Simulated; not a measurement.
# K3NbHOF7: the cost of one run

Method: DFT, PBE, plane-wave PAW, default files, scalar-relativistic.

2 further runs of the same task are left out: 2 that didn't finish.

## 1. The starting structure

It takes space group C2/c (No. 15, monoclinic). Conventional cell: a = 8.840 Å, b = 14.050 Å, c = 6.830 Å, α = 90.00°, β = 93.43°, γ = 90.00°. Around K (site symmetry 1) lie 6 F at 2.68 to 2.87 Å and 1 O at 2.81 Å. Around K (site symmetry 2) lie 6 F at 2.59 to 2.82 Å and 2 H at 2.82 Å. Nb (site symmetry 2) is surrounded by 5 F at 1.85 to 1.86 Å and 1 O at 1.88 Å. H (site symmetry -1) is surrounded by 2 F at 1.16 Å. O (site symmetry 2) is surrounded by 1 Nb at 1.88 Å. F (site symmetry 1) is surrounded by 1 H at 1.16 Å. F (site symmetry 2) has 1 Nb at 1.85 Å as nearest neighbours. Around F (site symmetry 1) lie 1 Nb at 1.86 Å. Only part of the 9 independent sites is listed.

Structure file:

```cif
data_structure
_symmetry_space_group_name_H-M 'P 1'
_symmetry_Int_Tables_number 1
_cell_length_a 8.2998
_cell_length_b 8.2998
_cell_length_c 6.8300
_cell_angle_alpha 91.826
_cell_angle_beta 91.826
_cell_angle_gamma 115.645
_cell_volume 423.39
loop_
_atom_site_label
_atom_site_type_symbol
_atom_site_fract_x
_atom_site_fract_y
_atom_site_fract_z
_atom_site_occupancy
K1 K 0.88300 0.68300 0.79000 1
K2 K 0.31700 0.11700 0.71000 1
K3 K 0.11700 0.31700 0.21000 1
K4 K 0.68300 0.88300 0.29000 1
K5 K 0.66000 0.34000 0.25000 1
K6 K 0.34000 0.66000 0.75000 1
Nb1 Nb 0.17800 0.82200 0.25000 1
Nb2 Nb 0.82200 0.17800 0.75000 1
H1 H 0.50000 0.50000 0.00000 1
H2 H 0.50000 0.50000 0.50000 1
O1 O 0.04400 0.95600 0.25000 1
O2 O 0.95600 0.04400 0.75000 1
F1 F 0.65000 0.59000 0.48000 1
F2 F 0.41000 0.35000 0.02000 1
F3 F 0.35000 0.41000 0.52000 1
F4 F 0.59000 0.65000 0.98000 1
F5 F 0.31000 0.69000 0.25000 1
F6 F 0.69000 0.31000 0.75000 1
F7 F 0.12800 0.77200 0.51000 1
F8 F 0.22800 0.87200 0.99000 1
F9 F 0.87200 0.22800 0.49000 1
F10 F 0.77200 0.12800 0.01000 1
F11 F 0.97300 0.61700 0.17000 1
F12 F 0.38300 0.02700 0.33000 1
F13 F 0.02700 0.38300 0.83000 1
F14 F 0.61700 0.97300 0.67000 1
```

## 2. Relaxation of the positions

input.yaml reads:

```yaml
crystal:
  lattice:
    - [4.42, -7.025, 0.0]
    - [4.42, 7.025, 0.0]
    - [-0.4086323608, 0.0, 6.8177649999]
  atoms:
    - { symbol: K, position: [0.883, 0.683, 0.79] }
    - { symbol: K, position: [0.317, 0.117, 0.71] }
    - { symbol: K, position: [0.117, 0.317, 0.21] }
    - { symbol: K, position: [0.683, 0.883, 0.29] }
    - { symbol: K, position: [0.66, 0.34, 0.25] }
    - { symbol: K, position: [0.34, 0.66, 0.75] }
    - { symbol: Nb, position: [0.178, 0.822, 0.25] }
    - { symbol: Nb, position: [0.822, 0.178, 0.75] }
    - { symbol: H, position: [0.5, 0.5, 0.0] }
    - { symbol: H, position: [0.5, 0.5, 0.5] }
    - { symbol: O, position: [0.044, 0.956, 0.25] }
    - { symbol: O, position: [0.956, 0.044, 0.75] }
    - { symbol: F, position: [0.65, 0.59, 0.48] }
    - { symbol: F, position: [0.41, 0.35, 0.02] }
    - { symbol: F, position: [0.35, 0.41, 0.52] }
    - { symbol: F, position: [0.59, 0.65, 0.98] }
    - { symbol: F, position: [0.31, 0.69, 0.25] }
    - { symbol: F, position: [0.69, 0.31, 0.75] }
    - { symbol: F, position: [0.128, 0.772, 0.51] }
    - { symbol: F, position: [0.228, 0.872, 0.99] }
    - { symbol: F, position: [0.872, 0.228, 0.49] }
    - { symbol: F, position: [0.772, 0.128, 0.01] }
    - { symbol: F, position: [0.973, 0.617, 0.17] }
    - { symbol: F, position: [0.383, 0.027, 0.33] }
    - { symbol: F, position: [0.027, 0.383, 0.83] }
    - { symbol: F, position: [0.617, 0.973, 0.67] }
kpoints:
  mp_grid: { grid: [3, 3, 3] }
scf:
  occupations: { method: fermi_dirac, width: 0.02 }
hamiltonian:
  xc: pbe
  pseudopotentials: { kind: paw }
output:
  forces: true
  stress: true
  populations: true
  efg:
    quadrupole_moments_barn: { K: 0.0603, Nb: -0.32, H: 0.00285783, O: -0.02558 }
    contact_densities: true
  write_density: true
  write_potential: true
  elf: true
  volumetric_format: npy
relax:
  f_tol: 0.02
  max_steps: 60
```

Command:

```console
dft run input.yaml --threads 4 --pin off --max-ram 8192MiB --backend cpu --events-out ev --progress --plain --runs-dir out
```

**Question.** How long does this run take on 4 threads of an x86-64 CPU, shared host, and how much memory does it need?

About 70 s, with a peak of 1.6 GiB.
